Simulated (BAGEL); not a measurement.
**HF/STO-3G (density fitting with qzvpp-jkfit) run of CH4AlBF2 (SMILES FB(F)[CH2][AlH2])**

Aim: the energy change on altering one bond length of CH4AlBF2 at HF/STO-3G (density fitting with qzvpp-jkfit), from 2 runs. 

Program for the calculation: BAGEL 1.2.2.

**1. The molecule**

CH4AlBF2 has 9 atoms, charge 0, and is taken as a singlet. As SMILES, `FB(F)[CH2][AlH2]`. The shape comes from GFN2-xTB, which is rough for such elements, and wasn't checked as a minimum.

Bond lengths: F1–B2 1.326 Å, B2–F3 1.323 Å, B2–C4 1.549 Å, C4–Al5 2.012 Å, C4–H6 1.098 Å, C4–H7 1.097 Å, Al5–H8 1.545 Å, Al5–H9 1.545 Å. Some angles: F1–B2–F3 113.1°, F1–B2–C4 123.2°, F3–B2–C4 123.5°, B2–C4–Al5 108.4°, B2–C4–H6 111.0°, B2–C4–H7 111.3°, Al5–C4–H6 107.3°, Al5–C4–H7 109.8°, C4–Al5–H8 121.8°, C4–Al5–H9 120.7°.

**2. A single-point energy at HF/STO-3G (density fitting with qzvpp-jkfit)**

input.json reads:

```json
{ "bagel": [

{
  "title": "molecule",
  "basis": "sto-3g",
  "df_basis": "qzvpp-jkfit",
  "angstrom": "true",
  "geometry": [
    { "atom": "F", "xyz": [       2.131740,      -0.758830,       0.465880 ] },
    { "atom": "B", "xyz": [       1.175740,      -0.630560,      -0.443360 ] },
    { "atom": "F", "xyz": [       1.082640,      -1.675260,      -1.250510 ] },
    { "atom": "C", "xyz": [       0.205460,       0.575750,      -0.489330 ] },
    { "atom": "Al", "xyz": [      -1.320030,       0.212470,       0.771620 ] },
    { "atom": "H", "xyz": [       0.700680,       1.493510,      -0.145570 ] },
    { "atom": "H", "xyz": [      -0.181210,       0.738340,      -1.502970 ] },
    { "atom": "H", "xyz": [      -2.534450,      -0.647010,       0.355140 ] },
    { "atom": "H", "xyz": [      -1.260570,       0.691590,       2.239100 ] }
  ]
},

{ "title": "hf" },

{ "title": "print", "file": "orbitals.molden", "orbitals": "true" }

]}
```

Command:

```bash
$ BAGEL_NUM_THREADS=1 BAGEL input.json > input.out
```

What it wrote:

```text
* using 1 threads per process

  ===============================================================
  ===============================================================

  *** Geometry ***

  { "atom" : "F", "xyz" : [      4.028405,     -1.433981,      0.880386 ] },
  { "atom" : "B", "xyz" : [      2.221827,     -1.191586,     -0.837829 ] },
  { "atom" : "F", "xyz" : [      2.045893,     -3.165783,     -2.363121 ] },
  { "atom" : "C", "xyz" : [      0.388263,      1.088010,     -0.924700 ] },
  { "atom" : "Al", "xyz" : [     -2.494495,      0.401510,      1.458150 ] },
  { "atom" : "H", "xyz" : [      1.324093,      2.822325,     -0.275087 ] },
  { "atom" : "H", "xyz" : [     -0.342437,      1.395260,     -2.840202 ] },
  { "atom" : "H", "xyz" : [     -4.789416,     -1.222672,      0.671117 ] },
  { "atom" : "H", "xyz" : [     -2.382132,      1.306916,      4.231286 ] },

  Number of auxiliary basis functions:      504

  Since a DF basis is specified, we compute 2- and 3-index integrals:
    o Being stored without compression. Storage requirement is 0.004 GB

  Number of basis functions:       33
  Number of electrons      :       46

    * METHOD: MOLECULE                             0.14

  *** RHF ***

  === Nuclear Repulsion ===
   192.2267041014

      * DIIS with orbital gradients will be used.

  === RHF iteration (sto-3g) ===
      0       -499.22552556          0.01676894           0.02
      1       -499.32624012          0.00388701           0.02
      2       -499.33138682          0.00087045           0.02
      3       -499.33181586          0.00014533           0.02
      4       -499.33182530          0.00004008           0.02
      5       -499.33182624          0.00001182           0.02
      6       -499.33182633          0.00000267           0.02
      7       -499.33182634          0.00000062           0.02
      8       -499.33182634          0.00000015           0.02
      9       -499.33182634          0.00000005           0.02
     10       -499.33182634          0.00000002           0.02
     11       -499.33182634          0.00000000           0.02
    * SCF iteration converged.

    * Permanent dipole moment:
           (    0.466982,    -0.464572,    -0.024228) a.u.

    * METHOD: HF                                   0.26

    * METHOD: PRINT                                0.00

  ===============================================================
```

Run time: 0.68 s. Hardware: 1 thread of Intel Xeon 6975P-C (Granite Rapids), shared host; peak memory 0.08 GiB.

**3. The distorted shape**

hf.json reads:

```json
{ "bagel" : [

{
  "title" : "molecule",
  "basis" : "sto-3g",
  "df_basis" : "qzvpp-jkfit",
  "angstrom" : true,
  "geometry" : [
    { "atom" : "F", "xyz" : [       2.441074,      -0.888901,       1.276787 ] },
    { "atom" : "B", "xyz" : [       1.485074,      -0.760631,       0.367547 ] },
    { "atom" : "F", "xyz" : [       1.391974,      -1.805331,      -0.439603 ] },
    { "atom" : "C", "xyz" : [       0.514794,       0.445679,       0.321577 ] },
    { "atom" : "Al", "xyz" : [      -1.010696,       0.082399,       1.582527 ] },
    { "atom" : "H", "xyz" : [       1.010014,       1.363439,       0.665337 ] },
    { "atom" : "H", "xyz" : [      -0.181210,       0.738340,      -1.502970 ] },
    { "atom" : "H", "xyz" : [      -2.225116,      -0.777081,       1.166047 ] },
    { "atom" : "H", "xyz" : [      -0.951236,       0.561519,       3.050007 ] }
  ]
},

{ "title" : "hf" },

{ "title" : "print", "file" : "orbitals.molden", "orbitals" : true }

]}
```

Command:

```bash
$ BAGEL_NUM_THREADS=1 BAGEL hf.json > hf.out
```

What it wrote:

```text
* using 1 threads per process

  ===============================================================
  ===============================================================

  *** Geometry ***

  { "atom" : "F", "xyz" : [      4.612961,     -1.679779,      2.412778 ] },
  { "atom" : "B", "xyz" : [      2.806383,     -1.437384,      0.694563 ] },
  { "atom" : "F", "xyz" : [      2.630450,     -3.411581,     -0.830729 ] },
  { "atom" : "C", "xyz" : [      0.972820,      0.842211,      0.607692 ] },
  { "atom" : "Al", "xyz" : [     -1.909939,      0.155712,      2.990543 ] },
  { "atom" : "H", "xyz" : [      1.908650,      2.576526,      1.257305 ] },
  { "atom" : "H", "xyz" : [     -0.342437,      1.395260,     -2.840202 ] },
  { "atom" : "H", "xyz" : [     -4.204860,     -1.468470,      2.203509 ] },
  { "atom" : "H", "xyz" : [     -1.797576,      1.061117,      5.763678 ] },

  Number of auxiliary basis functions:      504

  Since a DF basis is specified, we compute 2- and 3-index integrals:
    o Being stored without compression. Storage requirement is 0.004 GB

  Number of basis functions:       33
  Number of electrons      :       46

    * METHOD: MOLECULE                             0.13

  *** RHF ***

  === Nuclear Repulsion ===
   189.4775883546

      * DIIS with orbital gradients will be used.

  === RHF iteration (sto-3g) ===
      0       -498.98752787          0.01864372           0.02
      1       -499.09847855          0.00655462           0.01
      2       -499.11069526          0.00200407           0.01
      3       -499.11214798          0.00055173           0.01
      4       -499.11228425          0.00009242           0.01
      5       -499.11229027          0.00003227           0.02
      6       -499.11229111          0.00000738           0.02
      7       -499.11229116          0.00000204           0.01
      8       -499.11229116          0.00000067           0.01
      9       -499.11229116          0.00000030           0.01
     10       -499.11229116          0.00000010           0.01
     11       -499.11229116          0.00000003           0.01
     12       -499.11229116          0.00000001           0.01
     13       -499.11229116          0.00000000           0.01
    * SCF iteration converged.

    * Permanent dipole moment:
           (    0.344147,    -0.414111,    -0.362893) a.u.

    * METHOD: HF                                   0.28

    * METHOD: PRINT                                0.00

  ===============================================================
```

Wall time 0.7 s (1 thread of Intel Xeon 6975P-C (Granite Rapids), shared host); peak memory 0.08 GiB.

**4. Summary of results**

At HF/STO-3G (density fitting with qzvpp-jkfit):

| quantity | value |
| --- | --- |
| first shape: total energy | -499.33183 Eh |
| first shape: dipole moment | 1.68 D |
| first shape: HOMO energy | -8.75 eV |
| first shape: LUMO energy | 7.81 eV |
| first shape: HOMO–LUMO gap | 16.56 eV |
| distorted shape: total energy | -499.11229 Eh |
| distorted shape: dipole moment | 1.65 D |
| distorted shape: HOMO energy | -7.43 eV |
| distorted shape: LUMO energy | 5.53 eV |
| distorted shape: HOMO–LUMO gap | 12.96 eV |
| energy change with the C4–H7 bond stretched from 1.097 to 1.975 Å | 5.974 eV |

What this shows: One bond (distorted shape) is far stretched, which a spin-restricted single reference describes badly; a broken-symmetry solution may lie lower. With the C4–H7 bond stretched from 1.097 to 1.975 Å the energy rises by 5.97 eV (138 kcal/mol). The first shape isn't relaxed at this level, so the change isn't measured from a minimum. A restricted reference can't describe the breaking bond well at this length.
